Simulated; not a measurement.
# Cd3O2: one candidate structure, part 2 of 2

Where does Cd3O2 go from the start given, anti-La2O3 type (P321, No. 150)?

DFT PBE, scalar-relativistic, plane waves, PAW.

### 4 Coarse relaxation

Contents of input.yaml:

```yaml
crystal:
  lattice:
    - [5.4071283541, 0.0, 0.0]
    - [-2.703564177, 4.6827105162, 0.0]
    - [0.0, 0.0, 3.0814824695]
  atoms:
    - { symbol: Cd, position: [0.3139888013, 0.3139888013, 0.0] }
    - { symbol: Cd, position: [0.6860111987, 0.0, 0.0] }
    - { symbol: Cd, position: [0.0, 0.6860111987, 0.0] }
    - { symbol: O, position: [0.3333333333, 0.6666666667, 0.5] }
    - { symbol: O, position: [0.6666666667, 0.3333333333, 0.5] }
basis:
  ecutwfc: 420
kpoints:
  mp_grid: { grid: [6, 6, 6] }
hamiltonian:
  xc: pbe
scf:
  occupations: { method: gaussian, width: 0.1 }
  lower_state_search: "off"
output:
  forces: true
  stress: true
  eigenvalues: true
relax:
  adjacent_minimum: "off"
  f_tol: 0.04
  max_steps: 70
  cell: { stress_tol: 0.4 }
```

Run with:

```bash
> dft run input.yaml --threads 1 --pin off --max-ram 2560MiB --backend cpu --events-out ev --progress --plain --runs-dir out
```

Standard output, shortened:

```text
Warning: RAYON_NUM_THREADS=1 ignored (pool sized by the plan → 1); use --threads N
[...]
Pseudopotentials: kind: paw
Pseudopotential: Cd, paw, valence charge 20, recommended cutoff 420 eV (normal), Cd.paw
Pseudopotential: O, paw, valence charge 6, recommended cutoff 420 eV (normal), O.paw
Functional definition: PBE
[...]
Crystal: 5 atoms, lattice volume = 78.023 Å³
[...]
  cell:  # Å, volume = 77.9525 Å³
    - [5.413522741194197, -2.890162671166151e-11, 0.0]
    - [-2.7067613705720692, 4.688248217853397, 0.0]
    - [0.0, 0.0, 3.0714200297279195]
  atoms:
    - { symbol: Cd, position: [0.31255472731711853, 0.3125547273171185, 0.0] }
    - { symbol: Cd, position: [0.6874452726828816, -1.0178099019459351e-19, 0.0] }
    - { symbol: Cd, position: [5.551115123125783e-17, 0.6874452726828817, 0.0] }
    - { symbol: O, position: [0.33333333333333337, 0.6666666666666667, 0.5] }
    - { symbol: O, position: [0.6666666666666667, 0.33333333333333337, 0.5] }
```

Run time: 51 s. Hardware: 1 thread of an x86-64 CPU, shared host; peak memory 0.39 GiB.

The steps of the relaxation:

| step | E - E(step 1) (eV/cell) | largest force component (eV/Å) | pressure (GPa) | volume (Å³) |
| --- | --- | --- | --- | --- |
| 1 | 0.0000 | 0.0661 | 0.04 | 78.02 |
| 2 | -0.0001 | 0.0750 | 0.07 | 77.76 |
| 3 | -0.0014 | 0.0013 | -0.01 | 77.95 |
| 4 | -0.0012 | 0.0013 | -0.01 | 77.95 |

Step 1 is the start. Step 4 repeats the geometry before it on a plane-wave basis chosen anew for that cell, so its energy need not be comparable with the rows above. Step 2 was tried and not accepted.

|  | before | after | change |
| --- | --- | --- | --- |
| a (Å) | 5.407 | 5.414 | +0.1 % |
| b (Å) | 5.407 | 5.414 | +0.1 % |
| c (Å) | 3.081 | 3.071 | -0.3 % |
| volume (Å³/atom) | 15.60 | 15.59 | -0.1 % |
| shortest distance (Å) | 2.413 | 2.415 | +0.1 % |
| space group (0.01 Å) | P-62m | P-62m | same |

Forces and stress were held to the start's 12 operations: a distortion of lower symmetry was not tested.

### 5 Relaxing cell and atoms

Contents of input.yaml:

```yaml
crystal:
  lattice:
    - [5.4135227412, 0.0, 0.0]
    - [-2.7067613706, 4.6882482178, 0.0]
    - [0.0, 0.0, 3.0714200297]
  atoms:
    - { symbol: Cd, position: [0.3125547273, 0.3125547273, 0.0] }
    - { symbol: Cd, position: [0.6874452727, 0.0, 0.0] }
    - { symbol: Cd, position: [0.0, 0.6874452727, 0.0] }
    - { symbol: O, position: [0.3333333333, 0.6666666667, 0.5] }
    - { symbol: O, position: [0.6666666667, 0.3333333333, 0.5] }
basis:
  ecutwfc: 420
kpoints:
  mp_grid: { grid: [9, 9, 12] }
hamiltonian:
  xc: pbe
scf:
  occupations: { method: gaussian, width: 0.1 }
output:
  forces: true
  stress: true
  eigenvalues: true
relax:
  adjacent_minimum: "off"
  f_tol: 0.01
  max_steps: 80
  cell: { stress_tol: 0.05 }
```

Run with:

```bash
> dft run input.yaml --threads 1 --pin off --max-ram 2560MiB --backend cpu --events-out ev --progress --plain --runs-dir out
```

Standard output:

```text
Warning: RAYON_NUM_THREADS=1 ignored (pool sized by the plan → 1); use --threads N
Engine: dft, x86_64-unknown-linux-gnu
Pseudopotentials: kind: paw
Pseudopotential: Cd, paw, valence charge 20, recommended cutoff 420 eV (normal), Cd.paw
Pseudopotential: O, paw, valence charge 6, recommended cutoff 420 eV (normal), O.paw
Functional definition: PBE
  parameter kappa = 0.804
  parameter beta = 0.06672455060314922
  exchange = pbe_x(kappa = kappa, mu = beta*pi^2/3)
  correlation = pbe_c(beta = beta)
Crystal: 5 atoms, lattice volume = 77.952 Å³
Basis set: ecut = 420 eV, 1541 PW (Γ), exchange–correlation on 80×80×48 points (8 copies of the dense FFT grid, shifted against one another)
Bands: 44, of which v1, the nominal top of the filled ones, is band 36 counted from 1 (35 counted from 0)
Symmetry: 12 space group operations
Space group: P-62m (ITA 189), of the structure as read, at distance tolerance 4.3e-5 Å
k-points: 84 of 972 (time reversal used)
Non-local potential: Cd, projectors of the file, l = 0: 3, l = 1: 2, l = 2: 2, l = 3: 1
Non-local potential: O, projectors of the file, l = 0: 2, l = 1: 2, l = 2: 1
PAW form: soft (Blöchl's): semilocal exchange-correlation on the pseudo side does not see the compensation charge
PAW one-centre angular grid: Cd, 590 points (default); XC on 64 Gauss nodes
PAW one-centre angular grid: O, 110 points (default); XC on 64 Gauss nodes
Initial density: superposition of atomic densities (neutral atoms: chi_scale 0, normalization atom), corrected by the library's trained network
Initial wavefunctions: pseudopotential atomic-orbital guess
Functional: x = pbe(κ = 0.804, μ = 0.2195149727645171), c = pbe(β = 0.06672455060314922)
SCF iter   1: F=—  HF=-25896.528532 eV  |F-HF|=—  |Δ(HF+E_count)|=         —  Δρ=4.03e-3  dr2=4.85e-3  ethr=1.77e-3  ⟨swp⟩=5.9  Hψ=12840  notcnv=0  defer=30
preconditioner: auto → Kerker (q_TF=auto, 2.692 Å⁻¹)  [metal: Δε(μ)=0.007 eV  Ē_g=13.461 eV  σ=0.100 eV  W_gap=0.04  n_scr=32 (ndim 8)  ℏωp=29.1 eV  f_vac=0.006  D(μ)=0.36/eV (n_scr^D=0)]
SCF iter   2: F=—  HF=-25896.528879 eV  |F-HF|=—  |Δ(HF+E_count)|=   3.47e-4  Δρ=2.11e-3  dr2=1.61e-3  ethr=6.73e-6  ⟨swp⟩=2.0  Hψ=4750  notcnv=0  defer=48
SCF iter   3: F=—  HF=-25896.528800 eV  |F-HF|=—  |Δ(HF+E_count)|=   7.90e-5  Δρ=2.91e-4  dr2=6.39e-5  ethr=2.23e-6  ⟨swp⟩=2.0  Hψ=5506  notcnv=0  defer=48
SCF iter   4: F=—  HF=-25896.528825 eV  |F-HF|=—  |Δ(HF+E_count)|=   2.49e-5  Δρ=1.47e-4  dr2=2.06e-5  ethr=8.87e-8  ⟨swp⟩=2.0  Hψ=5516  notcnv=0  defer=48
SCF iter   5: F=—  HF=-25896.528824 eV  |F-HF|=—  |Δ(HF+E_count)|=   8.30e-7  Δρ=4.93e-5  dr2=3.34e-6  ethr=2.86e-8  ⟨swp⟩=2.0  Hψ=3803  notcnv=0  defer=48
SCF iter   6: F=—  HF=-25896.528824 eV  |F-HF|=—  |Δ(HF+E_count)|=   8.55e-8  Δρ=1.53e-5  dr2=1.83e-7  ethr=4.64e-9  ⟨swp⟩=2.0  Hψ=4208  notcnv=0  defer=48
SCF iter   7: F=-25896.528824 eV  HF=-25896.528824 eV  |F-HF|=1.72e-8  |Δ(HF+E_count)|=   1.93e-8  Δρ=6.29e-6  dr2=3.93e-8  ethr=1.39e-10  ⟨swp⟩=8.0  Hψ=14653  notcnv=0
SCF 1 converged in 7 iterations: F = -25896.528824 eV  dr2 = 3.93e-8
relax step   1: F+E_penalty+E_count = -25896.52882429 eV  Δ(F+E_penalty+E_count) = +0.000e0 eV  max|allowed force component| = 5.856e-2 eV/Å  Δτ_max = 0.0000 Å  P = -0.038 GPa  Ω = 77.952 Å³  (7 SCF iters, dr2 threshold 1.00e-7 eV, accepted)
Crystal: 5 atoms, lattice volume = 77.560 Å³
Basis set: ecut = 420 eV, 1517 PW (Γ), exchange–correlation on 80×80×48 points (8 copies of the dense FFT grid, shifted against one another)
Initial density: handed on by an earlier stage of this run
Initial wavefunctions: those handed on with the density
iter 1 solved again at ethr=3.12e-6 eV; its pass at ethr=3.10e-3 eV (dr2=2.25e-3 eV) is discarded
SCF iter   1: F=—  HF=-25896.530401 eV  |F-HF|=—  |Δ(HF+E_count)|=         —  Δρ=1.84e-3  dr2=2.83e-3  ethr=3.12e-6  ⟨swp⟩=2.4  Hψ=14680  notcnv=0
preconditioner: auto → Kerker (q_TF=auto, 2.695 Å⁻¹)  [metal: Δε(μ)=0.090 eV  Ē_g=13.475 eV  σ=0.100 eV  W_gap=0.45  n_scr=32 (ndim 8)  ℏωp=29.2 eV  f_vac=0.006  D(μ)=0.36/eV (n_scr^D=0)]
SCF iter   2: F=—  HF=-25896.529830 eV  |F-HF|=—  |Δ(HF+E_count)|=   5.70e-4  Δρ=1.00e-3  dr2=1.02e-3  ethr=3.12e-6  ⟨swp⟩=1.0  Hψ=3718  notcnv=0
SCF iter   3: F=—  HF=-25896.529545 eV  |F-HF|=—  |Δ(HF+E_count)|=   2.85e-4  Δρ=1.65e-4  dr2=4.75e-5  ethr=1.42e-6  ⟨swp⟩=2.0  Hψ=5156  notcnv=0
SCF iter   4: F=—  HF=-25896.529545 eV  |F-HF|=—  |Δ(HF+E_count)|=   7.06e-7  Δρ=8.35e-5  dr2=1.06e-5  ethr=6.60e-8  ⟨swp⟩=2.4  Hψ=5863  notcnv=0
SCF iter   5: F=—  HF=-25896.529542 eV  |F-HF|=—  |Δ(HF+E_count)|=   3.04e-6  Δρ=3.04e-5  dr2=1.64e-6  ethr=1.47e-8  ⟨swp⟩=2.5  Hψ=6146  notcnv=0
SCF iter   6: F=-25896.529541 eV  HF=-25896.529541 eV  |F-HF|=1.35e-8  |Δ(HF+E_count)|=   2.71e-7  Δρ=8.90e-6  dr2=7.71e-8  ethr=2.98e-10  ⟨swp⟩=2.5  Hψ=12888  notcnv=0
SCF 2 converged in 6 iterations: F = -25896.529541 eV  dr2 = 7.71e-8
relax step   2: F+E_penalty+E_count = -25896.52954130 eV  Δ(F+E_penalty+E_count) = -7.170e-4 eV  max|allowed force component| = 6.338e-2 eV/Å  Δτ_max = 0.0139 Å  P = +0.180 GPa  Ω = 77.560 Å³  energy of the carried Pulay correction = +9.340e-4 eV  (6 SCF iters, dr2 threshold 2.14e-7 eV, rejected (line search))
Crystal: 5 atoms, lattice volume = 77.826 Å³
iter 1 solved again at ethr=1.08e-6 eV; its pass at ethr=3.10e-3 eV (dr2=7.80e-4 eV) is discarded
SCF iter   1: F=—  HF=-25896.529967 eV  |F-HF|=—  |Δ(HF+E_count)|=         —  Δρ=9.98e-4  dr2=8.88e-4  ethr=1.08e-6  ⟨swp⟩=2.1  Hψ=14166  notcnv=0
preconditioner: auto → Kerker (q_TF=auto, 2.693 Å⁻¹)  [metal: Δε(μ)=0.024 eV  Ē_g=13.467 eV  σ=0.100 eV  W_gap=0.13  n_scr=32 (ndim 8)  ℏωp=29.2 eV  f_vac=0.007  D(μ)=0.36/eV (n_scr^D=0)]
SCF iter   2: F=—  HF=-25896.529791 eV  |F-HF|=—  |Δ(HF+E_count)|=   1.76e-4  Δρ=5.51e-4  dr2=3.35e-4  ethr=1.08e-6  ⟨swp⟩=1.0  Hψ=3696  notcnv=0
SCF iter   3: F=—  HF=-25896.529698 eV  |F-HF|=—  |Δ(HF+E_count)|=   9.31e-5  Δρ=9.75e-5  dr2=1.49e-5  ethr=4.65e-7  ⟨swp⟩=2.0  Hψ=5177  notcnv=0
SCF iter   4: F=—  HF=-25896.529695 eV  |F-HF|=—  |Δ(HF+E_count)|=   2.37e-6  Δρ=4.47e-5  dr2=3.41e-6  ethr=2.07e-8  ⟨swp⟩=2.5  Hψ=5945  notcnv=0
SCF iter   5: F=—  HF=-25896.529751 eV  |F-HF|=—  |Δ(HF+E_count)|=   5.60e-5  Δρ=1.82e-5  dr2=5.63e-7  ethr=4.74e-9  ⟨swp⟩=2.5  Hψ=6052  notcnv=0
SCF iter   6: F=—  HF=-25896.529751 eV  |F-HF|=—  |Δ(HF+E_count)|=   9.19e-8  Δρ=5.74e-6  dr2=3.14e-8  ethr=7.83e-10  ⟨swp⟩=2.0  Hψ=5494  notcnv=0
SCF iter   7: F=—  HF=-25896.529751 eV  |F-HF|=—  |Δ(HF+E_count)|=   4.87e-9  Δρ=1.98e-6  dr2=4.28e-9  ethr=4.37e-11  ⟨swp⟩=2.2  Hψ=5507  notcnv=0
SCF iter   8: F=—  HF=-25896.529751 eV  |F-HF|=—  |Δ(HF+E_count)|=  8.37e-10  Δρ=5.57e-7  dr2=2.98e-10  ethr=5.94e-12  ⟨swp⟩=2.1  Hψ=4672  notcnv=0
SCF iter   9: F=-25896.529751 eV  HF=-25896.529751 eV  |F-HF|=7.28e-12  |Δ(HF+E_count)|=  1.09e-11  Δρ=1.40e-7  dr2=1.49e-11  ethr=1.00e-12  ⟨swp⟩=4.0  Hψ=11852  notcnv=0
SCF 3 converged in 9 iterations: F = -25896.529751 eV  dr2 = 1.49e-11
relax step   3: F+E_penalty+E_count = -25896.52975123 eV  Δ(F+E_penalty+E_count) = -9.269e-4 eV  max|allowed force component| = 8.979e-4 eV/Å  Δτ_max = 0.0065 Å  P = -0.014 GPa  Ω = 77.826 Å³  energy of the carried Pulay correction = +3.014e-4 eV  (9 SCF iters, accepted)
Initial wavefunctions: pseudopotential atomic-orbital guess (no wavefunctions were taken with the density)
iter 1 solved again at ethr=4.40e-8 eV; its pass at ethr=3.10e-3 eV (dr2=3.17e-5 eV) is discarded
SCF iter   1: F=—  HF=-25896.529404 eV  |F-HF|=—  |Δ(HF+E_count)|=         —  Δρ=1.11e-5  dr2=1.62e-8  ethr=4.40e-8  ⟨swp⟩=3.0  Hψ=22155  notcnv=0
preconditioner: auto → Kerker (q_TF=auto, 2.693 Å⁻¹)  [metal: Δε(μ)=0.035 eV  Ē_g=13.463 eV  σ=0.100 eV  W_gap=0.19  n_scr=32 (ndim 8)  ℏωp=29.2 eV  f_vac=0.007  D(μ)=0.36/eV (n_scr^D=0)]
SCF iter   2: F=—  HF=-25896.529462 eV  |F-HF|=—  |Δ(HF+E_count)|=   5.75e-5  Δρ=5.45e-6  dr2=3.06e-9  ethr=2.25e-11  ⟨swp⟩=2.0  Hψ=5733  notcnv=0
SCF iter   3: F=—  HF=-25896.529462 eV  |F-HF|=—  |Δ(HF+E_count)|=   6.84e-9  Δρ=1.12e-6  dr2=2.32e-10  ethr=4.25e-12  ⟨swp⟩=2.0  Hψ=5712  notcnv=0
iter 4 did not close the SCF: its close was put off for the readings that it lacked (scf_convergence_deferred on its scf_iter line)
SCF iter   4: F=-25896.529462 eV  HF=-25896.529462 eV  |F-HF|=7.28e-12  |Δ(HF+E_count)|=  3.06e-10  Δρ=9.39e-8  dr2=7.06e-12  ethr=1.00e-12  ⟨swp⟩=1.2  Hψ=3711  notcnv=0
iter 5 did not close the SCF: its close was put off for the readings that it lacked (scf_convergence_deferred on its scf_iter line)
SCF iter   5: F=-25896.529462 eV  HF=-25896.529462 eV  |F-HF|=0.00e0  |Δ(HF+E_count)|=  1.09e-11  Δρ=2.30e-8  dr2=4.58e-13  ethr=1.00e-12  ⟨swp⟩=1.0  Hψ=3696  notcnv=0
iter 6 did not close the SCF: its close was put off for the readings that it lacked (scf_convergence_deferred on its scf_iter line)
SCF iter   6: F=-25896.529462 eV  HF=-25896.529462 eV  |F-HF|=7.28e-12  |Δ(HF+E_count)|=  7.28e-12  Δρ=7.02e-9  dr2=4.33e-14  ethr=1.00e-12  ⟨swp⟩=1.0  Hψ=3696  notcnv=0
iter 7 did not close the SCF: its close was put off for the readings that it lacked (scf_convergence_deferred on its scf_iter line)
SCF iter   7: F=-25896.529462 eV  HF=-25896.529462 eV  |F-HF|=3.64e-12  |Δ(HF+E_count)|=  7.28e-12  Δρ=2.29e-9  dr2=7.58e-15  ethr=1.00e-12  ⟨swp⟩=1.0  Hψ=3696  notcnv=0
SCF iter   8: F=-25896.529462 eV  HF=-25896.529462 eV  |F-HF|=3.64e-12  |Δ(HF+E_count)|=  3.64e-12  Δρ=6.04e-10  dr2=4.26e-16  ethr=1.00e-12  ⟨swp⟩=1.0  Hψ=7728  notcnv=0
SCF 4 converged in 8 iterations: F = -25896.529462 eV  dr2 = 4.26e-16
relax step   4: F+E_penalty+E_count = -25896.52946196 eV  Δ(F+E_penalty+E_count) = +2.893e-4 eV  max|allowed force component| = 8.884e-4 eV/Å  Δτ_max = 0.0000 Å  P = -0.019 GPa  Ω = 77.826 Å³  stress off target by 1.91e-2 GPa  SCF on the basis re-selected at this cell (its energy is not comparable with the rows above)  (8 SCF iters)
basis re-selected at this cell: Δ(F+E_penalty+E_count) = +2.893e-4 eV, ΔP = -0.005 GPa vs the last step (what re-selecting the basis moved, of the pressure what is left beyond the Pulay correction that the steps carried, after the strain that the cell walked since its last selection, with what the two solves' SCF thresholds leave and, on support functions, any second-order correction that the steps lacked; it is no measure of the basis error at this ecutwfc). This SCF's stress stands 1.91e-2 GPa from its target on what of the cell is left free (relax.cell.stress_tol is 5.00e-2 GPa) and its largest allowed force component is 8.88e-4 eV/Å (relax.f_tol is 1.00e-2 eV/Å): within both
SCF converged after 8 iterations
Free energy (F): -25896.529462 eV
Harris-Foulkes:  -25896.529462 eV  (|F-HF|=3.64e-12)
Internal energy: -25896.527654 eV  (E = F + TS)
E sigma→0 (E₀):  -25896.528558 eV
Entropy (-TS):   -0.001807 eV (-0.361 meV/atom)
Fermi energy:    12.767111 eV
--- Per-component energies (eV) ---
  E_band       = -1179.476162
  E_kinetic    = 1860.818737
  E_local      = -9428.193546  (includes V_loc(G=0)·N_el)
  E_nonlocal   = 198.118812
  E_hartree    = 4367.345139
  E_xc         = -676.912447
  E_vxc        = -852.120490  (∫ρ·V_xc dr)
  E_paw        = -12566.119058  (= ΣΔE_a)
  E_vpaw       = -1692.794696  (= ΣTr[D̂ρ^β])
  E_aug_tail   = 0.004742  (compensation charges beyond the density's cutoff)
  E_ewald      = -9651.590035
  E_smearing   = -0.001807  (= −TS)
  E_closure    = 0.000000  (closes the sum)
  Σ components = -25896.529462   (vs F -25896.529462, Δ=0.00e0)
--- Forces (eV/Å), atoms counted from 1 ---
  atom   1  Cd    -0.00044421    -0.00076940    -0.00000000
  atom   2  Cd     0.00088843     0.00000000     0.00000000
  atom   3  Cd    -0.00044421     0.00076940     0.00000000
  atom   4  O      0.00000000     0.00000000     0.00000000
  atom   5  O     -0.00000000    -0.00000000    -0.00000000
  max |Σ_I F_I| component: 3.47e-17 eV/Å
--- Stress (GPa, compression-positive) ---
       -0.018556       0.000000      -0.000000
        0.000000      -0.018556      -0.000000
       -0.000000      -0.000000      -0.019054
  P = ⅓ Tr σ = -0.0187 GPa (-0.187 kbar)
--- Band table (eV; the first three rows and the last of 84) ---
  k-point 0: bands = ["-89.2370", "-89.2341", "-89.2341", "-50.3586", "-50.3359", "-50.3359", "-50.3028", "-50.3004", "-50.3004", "-50.2697", "-50.2657", "-50.2657", "-5.0445", "-4.5001", "3.9688", "4.2473", "4.2473", "4.4763", "4.4763", "4.5986", "4.7233", "4.7233", "4.7338", "4.7681", "4.9636", "4.9636", "5.2812", "5.2812", "5.3069", "8.1964", "8.4656", "8.4656", "9.8859", "9.8859", "10.7205", "11.5715", "15.7326", "15.7326", "16.2560", "18.9468", "18.9468", "20.2103", "24.3399", "25.5165"]
  k-point 1: bands = ["-89.2370", "-89.2340", "-89.2340", "-50.3585", "-50.3358", "-50.3358", "-50.3027", "-50.3003", "-50.3003", "-50.2713", "-50.2673", "-50.2673", "-5.0144", "-4.4861", "3.9957", "4.3029", "4.3029", "4.4953", "4.4953", "4.6072", "4.7006", "4.7166", "4.7166", "4.7275", "4.9109", "4.9109", "5.2526", "5.2526", "5.3316", "8.2052", "8.5605", "8.5605", "9.9625", "9.9625", "10.6367", "11.4109", "15.7661", "15.7661", "16.5147", "18.8513", "18.8513", "20.4754", "22.8578", "26.2393"]
  k-point 2: bands = ["-89.2367", "-89.2338", "-89.2338", "-50.3581", "-50.3355", "-50.3355", "-50.3023", "-50.2999", "-50.2999", "-50.2757", "-50.2716", "-50.2716", "-4.9310", "-4.4475", "4.0561", "4.4117", "4.4117", "4.5315", "4.5315", "4.6192", "4.6355", "4.6381", "4.7095", "4.7095", "4.8342", "4.8342", "5.1769", "5.1769", "5.3755", "8.1592", "8.8074", "8.8074", "10.1816", "10.1816", "10.5712", "11.0119", "15.8739", "15.8739", "17.1756", "18.5707", "18.5707", "20.8051", "21.1771", "25.0174"]
  k-point 83: bands = ["-89.2350", "-89.2332", "-89.2332", "-50.3563", "-50.3317", "-50.3317", "-50.3053", "-50.3053", "-50.2926", "-50.2923", "-50.2902", "-50.2902", "-4.4347", "-4.4347", "4.0407", "4.0407", "4.1210", "4.1429", "4.5779", "4.5951", "4.5951", "4.9884", "4.9884", "5.1338", "5.1338", "5.1535", "5.3035", "5.3035", "5.3425", "8.1579", "8.1579", "8.9322", "10.3382", "10.3382", "11.6078", "11.6547", "16.1369", "16.2543", "16.2543", "18.5147", "18.5147", "19.5051", "21.9803", "21.9803"]
--- Relaxed structure (3 steps of the walk, 2 accepted, 1 SCFs on fresh bases) ---
  F+E_penalty+E_count = -25896.52946196 eV   max|allowed force component| = 8.884e-4 eV/Å   (the final SCF, on the basis selected at the relaxed cell)
  cell:  # Å, volume = 77.8256 Å³
    - [5.409115180367308, 2.440678223191426e-34, 8.154110255138633e-20]
    - [-2.704557590183654, 4.684431158194134, -4.077055127569295e-20]
    - [4.626321668795806e-20, 1.3847448951763733e-34, 3.07142049440161]
  atoms:
    - { symbol: Cd, position: [0.3113623223296089, 0.3113623223296089, 1.9444353806049053e-20] }
    - { symbol: Cd, position: [0.6886376776703911, 7.400305595520302e-20, -3.888870761209805e-20] }
    - { symbol: Cd, position: [-5.551115123125783e-17, 0.688637677670391, 1.9444353806049e-20] }
    - { symbol: O, position: [0.33333333333333326, 0.6666666666666666, 0.5000000000000001] }
    - { symbol: O, position: [0.6666666666666667, 0.3333333333333333, 0.5000000000000001] }
```

Wall time 2.8 min (1 thread of an x86-64 CPU, shared host); peak memory 0.5 GiB.

Step by step:

| step | E - E(step 1) (eV/cell) | largest force component (eV/Å) | pressure (GPa) | volume (Å³) |
| --- | --- | --- | --- | --- |
| 1 | 0.0000 | 0.0586 | -0.04 | 77.95 |
| 2 | -0.0007 | 0.0634 | 0.18 | 77.56 |
| 3 | -0.0009 | 0.0009 | -0.01 | 77.83 |
| 4 | -0.0006 | 0.0009 | -0.02 | 77.83 |

Step 1 is the start. Step 4 repeats the geometry before it on a plane-wave basis chosen anew for that cell, so its energy need not be comparable with the rows above. Step 2 was tried and not accepted.

|  | before | after | change |
| --- | --- | --- | --- |
| a (Å) | 5.414 | 5.409 | -0.1 % |
| b (Å) | 5.414 | 5.409 | -0.1 % |
| c (Å) | 3.071 | 3.071 | 0.0 % |
| volume (Å³/atom) | 15.59 | 15.57 | -0.2 % |
| shortest distance (Å) | 2.415 | 2.416 | +0.1 % |
| space group (0.01 Å) | P-62m | P-62m | same |

The run keeps the 12 symmetry operations of the start, so it could not have lowered the symmetry.

### 6 Results

The summary covers parts 1 to 2. Changes of volume or cell count from the first structure of part 1.

Formation energies count from the elements, computed with the same settings in runs not shown here.

```
                          quantity                                                                       value
                              cell  a = 5.409 Å, b = 5.409 Å, c = 3.071 Å, α = 90.00°, β = 90.00°, γ = 120.00°
                       space group                                                             P-62m (No. 189)
                            volume                                                               15.57 Å³/atom
                   gap on the mesh                                                                none (metal)
formation energy from the elements                                                              -0.647 eV/atom
```

What this shows: The structure ended in another space group than at the start: P321 to P-62m. With -0.65 eV/atom it lies under the elements, which doesn't yet make it stable against other compounds of them. The final runs have no spin polarisation, so no magnetic state was tried and one may lie lower. Where forces pass 15 eV/Å atoms stand far too close, the PAW spheres overlap strongly and those numbers are rough.

The gaps are Kohn-Sham values of a semilocal functional, not quasiparticle or optical gaps. Such gaps usually fall short of the measured ones.
